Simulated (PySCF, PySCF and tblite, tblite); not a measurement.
# ClF2H3OSi2: conformers and averaged spectra

Aim: find the conformers of ClF2H3OSi2 (`F[SiH](F)O[SiH2]Cl`), weigh them, and average their properties.

Programs: PySCF 2.14.0 with density-fitted response routines of our own, and tblite 0.8.0. All values are computed, except where a source is named. Atoms count from 0 throughout.

### Step 1. The molecule as given

9 atoms, charge 0, multiplicity 1; geometry from: MMFF94s geometry.

Bonds of the start (Å): F0–Si1 1.62, O3–Si4 1.64, Si1–F2 1.59, Si1–H6 1.48, Si1–O3 1.64, Si4–Cl5 2.04, Si4–H7 1.48, Si4–H8 1.48.

### Step 2. GFN2-xTB relaxation, conformer 1

What the job is given:

```
{"job": {"xc": "GFN2-xTB", "basis": "xTB", "kind": "relax"}, "charge": 0, "multiplicity": 1}
F      2.631500    -0.791900     0.816900
Si     1.535800    -0.159900    -0.191200
F      1.770800     1.414500    -0.278900
O      0.033700    -0.436800     0.408700
Si    -1.471100     0.169400     0.175900
Cl    -2.781800    -1.151300     1.015100
H      1.679200    -0.768400    -1.530300
H     -1.761300     0.248900    -1.278100
H     -1.623300     1.481500     0.836800
```

Launch:

```console
$ OMP_NUM_THREADS=1 python ens_run.py task.json out
```

The driver reads the study from task.json and runs its stages one after another.

The program printed:

```text
step      E/eV     max force
  0    -635.61078    1.165
  1    -635.67695    0.615
  2    -635.72142    0.623
  3    -635.73216    0.418
  4    -635.74119    0.205
  5    -635.74461    0.207
  6    -635.75389    0.219
  7    -635.75902    0.192
  8    -635.76271    0.145
  9    -635.76447    0.110
 10    -635.76612    0.119
 11    -635.76817    0.153
 12    -635.77130    0.171
 13    -635.77492    0.177
 14    -635.77768    0.152
 15    -635.77917    0.120
 16    -635.78058    0.141
 17    -635.78303    0.152
 18    -635.78696    0.232
 19    -635.79171    0.251
 20    -635.79541    0.153
 21    -635.79767    0.111
 22    -635.79922    0.123
 23    -635.80195    0.215
 24    -635.80754    0.263
 25    -635.81326    0.245
 26    -635.81404    0.329
 27    -635.81692    0.157
 28    -635.81819    0.157
 29    -635.81969    0.146
 30    -635.82319    0.208
 31    -635.82485    0.168
 32    -635.82611    0.094
 33    -635.82684    0.076
 34    -635.82775    0.124
 35    -635.82896    0.194
 36    -635.83029    0.155
 37    -635.83177    0.056
 38    -635.83208    0.044
 39    -635.83237    0.043
 40    -635.83253    0.042
 41    -635.83279    0.047
 42    -635.83353    0.051
 43    -635.83390    0.035
 44    -635.83390    0.035
 45    -635.83396    0.019
 46    -635.83401    0.022
 47    -635.83404    0.024
 48    -635.83409    0.025
 49    -635.83412    0.018
 50    -635.83414    0.013
 51    -635.83416    0.012
 52    -635.83417    0.012
 53    -635.83418    0.012
 54    -635.83419    0.010
 55    -635.83420    0.014
 56    -635.83421    0.012
 57    -635.83422    0.006
 58    -635.83422    0.004
 59    -635.83422    0.003
```

Gain 0.223 eV; displacement 0.53 Å root mean square.

**GFN2-xTB relaxation, conformer 2**

What the job is given:

```
{"job": {"xc": "GFN2-xTB", "basis": "xTB", "kind": "relax"}, "charge": 0, "multiplicity": 1}
F     -1.839700     0.136000    -1.466000
Si    -1.571600     0.024800     0.096600
F     -1.667500     1.470400     0.771100
O     -0.035300    -0.529900     0.313500
Si     1.473800    -0.035700    -0.087500
Cl     2.756800    -1.440200     0.643900
H     -2.548400    -0.894000     0.726600
H      1.804300     1.270900     0.543000
H      1.641200     0.003700    -1.566400
```

The program printed:

```text
step      E/eV     max force
  0    -635.64393    1.462
  1    -635.71584    0.601
  2    -635.75866    0.707
  3    -635.77203    0.463
  4    -635.78106    0.207
  5    -635.78431    0.184
  6    -635.79334    0.244
  7    -635.79886    0.284
  8    -635.80292    0.241
  9    -635.80498    0.166
 10    -635.80689    0.158
 11    -635.80935    0.138
 12    -635.81261    0.161
 13    -635.81503    0.121
 14    -635.81611    0.090
 15    -635.81660    0.064
 16    -635.81703    0.070
 17    -635.81778    0.073
 18    -635.81899    0.115
 19    -635.82054    0.138
 20    -635.82209    0.107
 21    -635.82349    0.085
 22    -635.82499    0.141
 23    -635.82748    0.221
 24    -635.83095    0.245
 25    -635.83341    0.154
 26    -635.83452    0.060
 27    -635.83496    0.058
 28    -635.83532    0.084
 29    -635.83585    0.107
 30    -635.83647    0.090
 31    -635.83704    0.049
 32    -635.83740    0.040
 33    -635.83762    0.051
 34    -635.83775    0.035
 35    -635.83775    0.035
 36    -635.83778    0.021
 37    -635.83783    0.019
 38    -635.83786    0.022
 39    -635.83791    0.021
 40    -635.83792    0.010
 41    -635.83792    0.005
 42    -635.83793    0.005
 43    -635.83793    0.005
 44    -635.83793    0.005
 45    -635.83793    0.005
 46    -635.83793    0.005
 47    -635.83794    0.005
 48    -635.83794    0.003
```

Relaxing gained 0.194 eV and moved the atoms by 0.26 Å on average (rms).

GFN2-xTB relaxation, conformer 3:

What the job is given:

```
{"job": {"xc": "GFN2-xTB", "basis": "xTB", "kind": "relax"}, "charge": 0, "multiplicity": 1}
F     -2.483500     1.390800    -0.280400
Si    -1.488700     0.299000     0.290200
F     -1.164300     0.604700     1.840900
O     -0.081000     0.363500    -0.563900
Si     1.399800    -0.353200    -0.463900
Cl     2.619700     0.934400     0.534800
H     -2.088900    -1.050200     0.174200
H      1.961700    -0.545300    -1.827300
H      1.338600    -1.637700     0.270300
```

The program printed:

```text
step      E/eV     max force
  0    -635.56541    1.219
  1    -635.63079    0.636
  2    -635.68543    0.796
  3    -635.69941    0.464
  4    -635.71276    0.285
  5    -635.71960    0.283
  6    -635.73748    0.338
  7    -635.74544    0.272
  8    -635.74978    0.171
  9    -635.75201    0.156
 10    -635.75448    0.188
 11    -635.75787    0.223
 12    -635.76284    0.224
 13    -635.76806    0.240
 14    -635.77148    0.187
 15    -635.77305    0.119
 16    -635.77464    0.130
 17    -635.77768    0.174
 18    -635.78243    0.281
 19    -635.78805    0.322
 20    -635.79262    0.218
 21    -635.79544    0.120
 22    -635.79732    0.130
 23    -635.80051    0.187
 24    -635.80569    0.203
 25    -635.81001    0.109
 26    -635.81098    0.113
 27    -635.81216    0.094
 28    -635.81298    0.210
 29    -635.81435    0.146
 30    -635.81513    0.074
 31    -635.81567    0.054
 32    -635.81638    0.083
 33    -635.81734    0.099
 34    -635.81836    0.099
 35    -635.81959    0.057
 36    -635.82000    0.049
 37    -635.82015    0.060
 38    -635.82037    0.054
 39    -635.82074    0.050
 40    -635.82129    0.051
 41    -635.82235    0.083
 42    -635.82271    0.057
 43    -635.82285    0.019
 44    -635.82285    0.019
 45    -635.82288    0.018
 46    -635.82300    0.021
 47    -635.82302    0.017
 48    -635.82303    0.008
 49    -635.82304    0.009
 50    -635.82304    0.009
 51    -635.82305    0.011
 52    -635.82307    0.013
 53    -635.82308    0.014
 54    -635.82310    0.010
 55    -635.82310    0.009
 56    -635.82311    0.012
 57    -635.82313    0.017
 58    -635.82316    0.025
 59    -635.82321    0.027
 60    -635.82324    0.017
 61    -635.82326    0.012
 62    -635.82327    0.012
 63    -635.82329    0.015
 64    -635.82332    0.026
 65    -635.82336    0.029
 66    -635.82340    0.018
 67    -635.82341    0.006
 68    -635.82341    0.005
 69    -635.82342    0.004
 70    -635.82342    0.005
 71    -635.82342    0.006
 72    -635.82343    0.005
 73    -635.82343    0.003
```

Gain 0.258 eV; displacement 0.50 Å root mean square.

### Step 3. Shieldings, conformer 1: KT3/pcSseg-1 in acetonitrile

What the job is given:

```
{"job": {"xc": "KT3", "basis": "pcSseg-1", "solvent": "acetonitrile", "kind": "nmr", "pop": true}, "charge": 0, "multiplicity": 1}
F      1.974395    -0.746062     1.128179
Si     1.542756    -0.163602    -0.286188
F      2.197664     1.285112    -0.291962
O     -0.040342     0.011258    -0.339402
Si    -1.582362     0.234140     0.134909
Cl    -2.161659    -1.394912     1.124480
H      1.993877    -0.978865    -1.373341
H     -2.294365     0.360565    -1.126905
H     -1.616403     1.398361     1.005051
```

The program printed:

```text
coarse grid: 9992 points
cycle   1  E = -1326.6676706557  dE =  8.108e-01  |g| = 1.263e+00  |ddm| = 2.952e+00
cycle   2  E = -1326.0059147189  dE =  6.618e-01  |g| = 2.285e+00  |ddm| = 2.411e+00
cycle   3  E = -1326.9170562513  dE = -9.111e-01  |g| = 1.949e-01  |ddm| = 1.820e+00
cycle   4  E = -1326.9224836972  dE = -5.427e-03  |g| = 1.255e-01  |ddm| = 2.421e-01
cycle   5  E = -1326.9251144249  dE = -2.631e-03  |g| = 2.596e-02  |ddm| = 8.538e-02
cycle   6  E = -1326.9252236228  dE = -1.092e-04  |g| = 6.266e-03  |ddm| = 2.574e-02
cycle   7  E = -1326.9252324915  dE = -8.869e-06  |g| = 1.279e-03  |ddm| = 7.424e-03
final grid: 86136 points
cycle   8  E = -1327.0851474965  dE = -1.206e-04  |g| = 4.540e-02  |ddm| = 4.445e-02
cycle   9  E = -1327.0844611492  dE =  6.863e-04  |g| = 7.754e-02  |ddm| = 6.953e-02
cycle  10  E = -1327.0854151299  dE = -9.540e-04  |g| = 8.693e-03  |ddm| = 4.926e-02
cycle  11  E = -1327.0854260607  dE = -1.093e-05  |g| = 3.110e-03  |ddm| = 7.353e-03
cycle  12  E = -1327.0854276279  dE = -1.567e-06  |g| = 3.180e-04  |ddm| = 1.949e-03
cycle  13  E = -1327.0854276512  dE = -2.332e-08  |g| = 8.799e-05  |ddm| = 4.313e-04
cycle  14  E = -1327.0854276526  dE = -1.359e-09  |g| = 1.430e-05  |ddm| = 8.910e-05
cycle  15  E = -1327.0854276527  dE = -5.002e-11  |g| = 4.916e-06  |ddm| = 2.072e-05
converged SCF energy = -1327.0854276527

GIAO shielding tensors (ppm)
atom      isotropic    diamagn.    paramagn.     s11        s22        s33       span
  0 F      312.606     471.341    -158.735    256.807    280.859    400.152    143.345
  1 Si     438.151     881.818    -443.667    430.466    430.727    453.260     22.795
  2 F      312.324     470.513    -158.189    256.161    281.407    399.405    143.244
  3 O      238.150     397.395    -159.245    177.492    258.292    278.667    101.176
  4 Si     391.669     880.860    -489.191    376.706    396.275    402.025     25.319
  5 Cl     908.233    1151.039    -242.806    743.977    972.580   1008.141    264.164
  6 H       27.250      28.958      -1.707     23.311     24.408     34.033     10.722
  7 H       26.323      28.323      -2.000     22.060     24.719     32.190     10.131
  8 H       26.127      28.930      -2.804     21.981     24.731     31.668      9.687
```

It took 10 s on 1 thread of Arm Neoverse V1, shared host; peak memory 0.63 GiB.

This run: HOMO -7.81 eV, LUMO -0.41 eV; dipole 2.07 D.

### Step 4. Single-point energy, conformer 1: PBE0/def2-SVP in acetonitrile

Changed since step 3:

```diff
@@ -1,2 +1,2 @@
-{"job": {"xc": "KT3", "basis": "pcSseg-1", "solvent": "acetonitrile", "kind": "nmr", "pop": true}, "charge": 0, "multiplicity": 1}
+{"job": {"xc": "PBE0", "basis": "def2-SVP", "solvent": "acetonitrile", "kind": "sp"}, "charge": 0, "multiplicity": 1}
 F      1.974395    -0.746062     1.128179
```

The program printed:

```text
coarse grid: 9992 points
cycle   1  E = -1314.6327879276  dE =  7.062e-01  |g| = 9.540e-01  |ddm| = 3.073e+00
cycle   2  E = -1314.4832367186  dE =  1.496e-01  |g| = 1.330e+00  |ddm| = 1.580e+00
cycle   3  E = -1314.7909584527  dE = -3.077e-01  |g| = 8.866e-02  |ddm| = 9.368e-01
cycle   4  E = -1314.7923345926  dE = -1.376e-03  |g| = 4.164e-02  |ddm| = 1.087e-01
cycle   5  E = -1314.7926291079  dE = -2.945e-04  |g| = 8.588e-03  |ddm| = 2.981e-02
cycle   6  E = -1314.7926438883  dE = -1.478e-05  |g| = 1.361e-03  |ddm| = 9.891e-03
cycle   7  E = -1314.7926443496  dE = -4.613e-07  |g| = 2.117e-04  |ddm| = 1.845e-03
final grid: 86136 points
cycle   8  E = -1314.9477136286  dE = -8.606e-06  |g| = 5.895e-03  |ddm| = 1.103e-02
cycle   9  E = -1314.9477049419  dE =  8.687e-06  |g| = 9.057e-03  |ddm| = 1.016e-02
cycle  10  E = -1314.9477200971  dE = -1.516e-05  |g| = 3.412e-04  |ddm| = 6.099e-03
cycle  11  E = -1314.9477201188  dE = -2.167e-08  |g| = 8.129e-05  |ddm| = 3.604e-04
cycle  12  E = -1314.9477201197  dE = -9.195e-10  |g| = 3.125e-05  |ddm| = 7.422e-05
converged SCF energy = -1314.9477201197
```

Wall time 3.3 s (1 thread of Arm Neoverse V1, shared host); peak memory 0.55 GiB.

Key values: HOMO -8.92 eV, LUMO 0.82 eV; dipole 2.01 D.

### Step 5. Shieldings, conformer 2: KT3/pcSseg-1 in acetonitrile

What the job is given:

```
{"job": {"xc": "KT3", "basis": "pcSseg-1", "solvent": "acetonitrile", "kind": "nmr", "pop": false}, "charge": 0, "multiplicity": 1}
F     -2.070724     0.165277    -1.397990
Si    -1.584311     0.016053     0.108400
F     -1.908512     1.439697     0.737856
O     -0.005431    -0.191318     0.112090
Si     1.593480    -0.001124    -0.122493
Cl     2.446523    -1.575097     0.751578
H     -2.243307    -1.052848     0.796394
H      1.973025     1.231879     0.548967
H      1.812819    -0.026526    -1.559982
```

The program printed:

```text
coarse grid: 9992 points
cycle   1  E = -1326.6673338639  dE =  8.116e-01  |g| = 1.263e+00  |ddm| = 2.949e+00
cycle   2  E = -1326.0028717642  dE =  6.645e-01  |g| = 2.286e+00  |ddm| = 2.406e+00
cycle   3  E = -1326.9164107353  dE = -9.135e-01  |g| = 2.000e-01  |ddm| = 1.817e+00
cycle   4  E = -1326.9222069856  dE = -5.796e-03  |g| = 1.267e-01  |ddm| = 2.448e-01
cycle   5  E = -1326.9248646341  dE = -2.658e-03  |g| = 2.586e-02  |ddm| = 8.479e-02
cycle   6  E = -1326.9249735227  dE = -1.089e-04  |g| = 6.317e-03  |ddm| = 2.589e-02
cycle   7  E = -1326.9249825586  dE = -9.036e-06  |g| = 1.266e-03  |ddm| = 7.413e-03
final grid: 86136 points
cycle   8  E = -1327.0852099008  dE = -1.188e-04  |g| = 4.552e-02  |ddm| = 4.479e-02
cycle   9  E = -1327.0845229957  dE =  6.869e-04  |g| = 7.759e-02  |ddm| = 6.944e-02
cycle  10  E = -1327.0854782076  dE = -9.552e-04  |g| = 8.850e-03  |ddm| = 4.932e-02
cycle  11  E = -1327.0854896723  dE = -1.146e-05  |g| = 3.083e-03  |ddm| = 7.509e-03
cycle  12  E = -1327.0854912131  dE = -1.541e-06  |g| = 3.293e-04  |ddm| = 1.941e-03
cycle  13  E = -1327.0854912381  dE = -2.500e-08  |g| = 8.834e-05  |ddm| = 4.346e-04
cycle  14  E = -1327.0854912394  dE = -1.338e-09  |g| = 1.483e-05  |ddm| = 8.755e-05
cycle  15  E = -1327.0854912395  dE = -5.411e-11  |g| = 4.673e-06  |ddm| = 2.112e-05
converged SCF energy = -1327.0854912395

GIAO shielding tensors (ppm)
atom      isotropic    diamagn.    paramagn.     s11        s22        s33       span
  0 F      312.436     470.817    -158.381    257.392    280.186    399.731    142.338
  1 Si     439.902     881.764    -441.862    430.434    435.280    453.991     23.558
  2 F      312.434     470.828    -158.393    257.389    280.191    399.724    142.335
  3 O      240.265     397.285    -157.019    200.897    241.552    278.348     77.451
  4 Si     391.700     880.833    -489.133    374.501    396.707    403.890     29.388
  5 Cl     913.549    1150.569    -237.020    750.877    979.651   1010.117    259.240
  6 H       27.240      29.006      -1.766     23.221     24.660     33.840     10.619
  7 H       26.173      28.838      -2.665     21.834     24.990     31.695      9.860
  8 H       26.174      28.836      -2.662     21.835     24.991     31.696      9.861
```

Run time: 8 s. Hardware: 1 thread of Arm Neoverse V1, shared host; peak memory 0.6 GiB.

Key values: HOMO -7.82 eV, LUMO -0.44 eV; dipole 0.81 D.

### Step 6. Single-point energy, conformer 2: PBE0/def2-SVP in acetonitrile

Changed since step 5:

```diff
@@ -1,2 +1,2 @@
-{"job": {"xc": "KT3", "basis": "pcSseg-1", "solvent": "acetonitrile", "kind": "nmr", "pop": false}, "charge": 0, "multiplicity": 1}
+{"job": {"xc": "PBE0", "basis": "def2-SVP", "solvent": "acetonitrile", "kind": "sp"}, "charge": 0, "multiplicity": 1}
 F     -2.070724     0.165277    -1.397990
```

The program printed:

```text
coarse grid: 9992 points
cycle   1  E = -1314.6326513555  dE =  7.069e-01  |g| = 9.538e-01  |ddm| = 3.074e+00
cycle   2  E = -1314.4836045696  dE =  1.490e-01  |g| = 1.329e+00  |ddm| = 1.579e+00
cycle   3  E = -1314.7907164603  dE = -3.071e-01  |g| = 8.948e-02  |ddm| = 9.351e-01
cycle   4  E = -1314.7921263592  dE = -1.410e-03  |g| = 4.160e-02  |ddm| = 1.094e-01
cycle   5  E = -1314.7924192756  dE = -2.929e-04  |g| = 8.659e-03  |ddm| = 2.968e-02
cycle   6  E = -1314.7924343569  dE = -1.508e-05  |g| = 1.359e-03  |ddm| = 9.967e-03
cycle   7  E = -1314.7924348154  dE = -4.585e-07  |g| = 2.130e-04  |ddm| = 1.841e-03
final grid: 86136 points
cycle   8  E = -1314.9477168680  dE = -6.223e-06  |g| = 6.022e-03  |ddm| = 1.107e-02
cycle   9  E = -1314.9477080731  dE =  8.795e-06  |g| = 9.176e-03  |ddm| = 1.044e-02
cycle  10  E = -1314.9477236348  dE = -1.556e-05  |g| = 4.091e-04  |ddm| = 6.221e-03
cycle  11  E = -1314.9477236673  dE = -3.251e-08  |g| = 8.179e-05  |ddm| = 4.308e-04
cycle  12  E = -1314.9477236683  dE = -9.450e-10  |g| = 3.034e-05  |ddm| = 7.457e-05
converged SCF energy = -1314.9477236683
```

Run time: 3.3 s. Hardware: 1 thread of Arm Neoverse V1, shared host; peak memory 0.55 GiB.

This run: HOMO -8.93 eV, LUMO 0.79 eV; dipole 0.90 D.

### Step 7. Shieldings, conformer 3: KT3/pcSseg-1 in acetonitrile

What the job is given:

```
{"job": {"xc": "KT3", "basis": "pcSseg-1", "solvent": "acetonitrile", "kind": "nmr", "pop": false}, "charge": 0, "multiplicity": 1}
F     -1.869344     1.470952    -0.539174
Si    -1.524360     0.191931     0.339793
F     -1.467779     0.769971     1.818737
O     -0.082040    -0.350079    -0.066085
Si     1.503212    -0.393113    -0.441538
Cl     2.466453     1.069140     0.501262
H     -2.498045    -0.848022     0.198561
H      1.564003    -0.206923    -1.883002
H      1.921462    -1.697864     0.046268
```

The program printed:

```text
coarse grid: 9992 points
cycle   1  E = -1326.6679028425  dE =  8.127e-01  |g| = 1.263e+00  |ddm| = 2.955e+00
cycle   2  E = -1326.0081920295  dE =  6.597e-01  |g| = 2.282e+00  |ddm| = 2.366e+00
cycle   3  E = -1326.9169225874  dE = -9.087e-01  |g| = 1.971e-01  |ddm| = 1.775e+00
cycle   4  E = -1326.9224811334  dE = -5.559e-03  |g| = 1.261e-01  |ddm| = 2.399e-01
cycle   5  E = -1326.9251315532  dE = -2.650e-03  |g| = 2.558e-02  |ddm| = 8.480e-02
cycle   6  E = -1326.9252374035  dE = -1.059e-04  |g| = 6.274e-03  |ddm| = 2.546e-02
cycle   7  E = -1326.9252463360  dE = -8.932e-06  |g| = 1.268e-03  |ddm| = 7.437e-03
final grid: 86136 points
cycle   8  E = -1327.0852850415  dE = -1.241e-04  |g| = 4.523e-02  |ddm| = 4.426e-02
cycle   9  E = -1327.0846060587  dE =  6.790e-04  |g| = 7.710e-02  |ddm| = 6.888e-02
cycle  10  E = -1327.0855494953  dE = -9.434e-04  |g| = 8.800e-03  |ddm| = 4.882e-02
cycle  11  E = -1327.0855607528  dE = -1.126e-05  |g| = 3.116e-03  |ddm| = 7.297e-03
cycle  12  E = -1327.0855623244  dE = -1.572e-06  |g| = 3.215e-04  |ddm| = 1.927e-03
cycle  13  E = -1327.0855623484  dE = -2.399e-08  |g| = 8.784e-05  |ddm| = 4.333e-04
cycle  14  E = -1327.0855623498  dE = -1.338e-09  |g| = 1.455e-05  |ddm| = 8.748e-05
cycle  15  E = -1327.0855623498  dE = -5.548e-11  |g| = 4.761e-06  |ddm| = 2.083e-05
converged SCF energy = -1327.0855623498

GIAO shielding tensors (ppm)
atom      isotropic    diamagn.    paramagn.     s11        s22        s33       span
  0 F      312.775     471.078    -158.303    258.876    279.534    399.916    141.040
  1 Si     437.859     881.944    -444.085    428.878    432.705    451.994     23.116
  2 F      312.095     470.998    -158.902    256.642    280.406    399.237    142.595
  3 O      237.092     397.313    -160.221    193.860    239.442    277.974     84.114
  4 Si     391.841     880.919    -489.078    376.550    396.084    402.889     26.339
  5 Cl     908.400    1151.279    -242.879    746.790    969.976   1008.433    261.643
  6 H       27.301      28.842      -1.541     23.378     24.223     34.302     10.924
  7 H       26.210      28.660      -2.449     22.100     24.616     31.915      9.815
  8 H       26.298      28.372      -2.074     22.078     24.672     32.142     10.064
```

It took 8.1 s on 1 thread of Arm Neoverse V1, shared host; peak memory 0.6 GiB.

This run: HOMO -7.79 eV, LUMO -0.38 eV; dipole 2.94 D.

### Step 8. Single-point energy, conformer 3: PBE0/def2-SVP in acetonitrile

Changed since step 7:

```diff
@@ -1,2 +1,2 @@
-{"job": {"xc": "KT3", "basis": "pcSseg-1", "solvent": "acetonitrile", "kind": "nmr", "pop": false}, "charge": 0, "multiplicity": 1}
+{"job": {"xc": "PBE0", "basis": "def2-SVP", "solvent": "acetonitrile", "kind": "sp"}, "charge": 0, "multiplicity": 1}
 F     -1.869344     1.470952    -0.539174
```

The program printed:

```text
coarse grid: 9992 points
cycle   1  E = -1314.6329290044  dE =  7.085e-01  |g| = 9.535e-01  |ddm| = 3.075e+00
cycle   2  E = -1314.4831468613  dE =  1.498e-01  |g| = 1.330e+00  |ddm| = 1.573e+00
cycle   3  E = -1314.7908281755  dE = -3.077e-01  |g| = 8.917e-02  |ddm| = 9.318e-01
cycle   4  E = -1314.7922146496  dE = -1.386e-03  |g| = 4.185e-02  |ddm| = 1.080e-01
cycle   5  E = -1314.7925120815  dE = -2.974e-04  |g| = 8.454e-03  |ddm| = 2.975e-02
cycle   6  E = -1314.7925264547  dE = -1.437e-05  |g| = 1.364e-03  |ddm| = 9.815e-03
cycle   7  E = -1314.7925269221  dE = -4.674e-07  |g| = 2.101e-04  |ddm| = 1.851e-03
final grid: 86136 points
cycle   8  E = -1314.9477389769  dE = -7.734e-06  |g| = 5.773e-03  |ddm| = 1.126e-02
cycle   9  E = -1314.9477307484  dE =  8.229e-06  |g| = 8.838e-03  |ddm| = 9.915e-03
cycle  10  E = -1314.9477451812  dE = -1.443e-05  |g| = 3.632e-04  |ddm| = 5.935e-03
cycle  11  E = -1314.9477452055  dE = -2.438e-08  |g| = 8.485e-05  |ddm| = 3.764e-04
cycle  12  E = -1314.9477452065  dE = -1.005e-09  |g| = 3.078e-05  |ddm| = 7.617e-05
cycle  13  E = -1314.9477452067  dE = -1.839e-10  |g| = 4.480e-06  |ddm| = 3.136e-05
converged SCF energy = -1314.9477452067
```

It took 3.6 s on 1 thread of Arm Neoverse V1, shared host; peak memory 0.55 GiB.

Key values: HOMO -8.91 eV, LUMO 0.85 eV; dipole 2.81 D.

(Continued in part 2 of 2.)
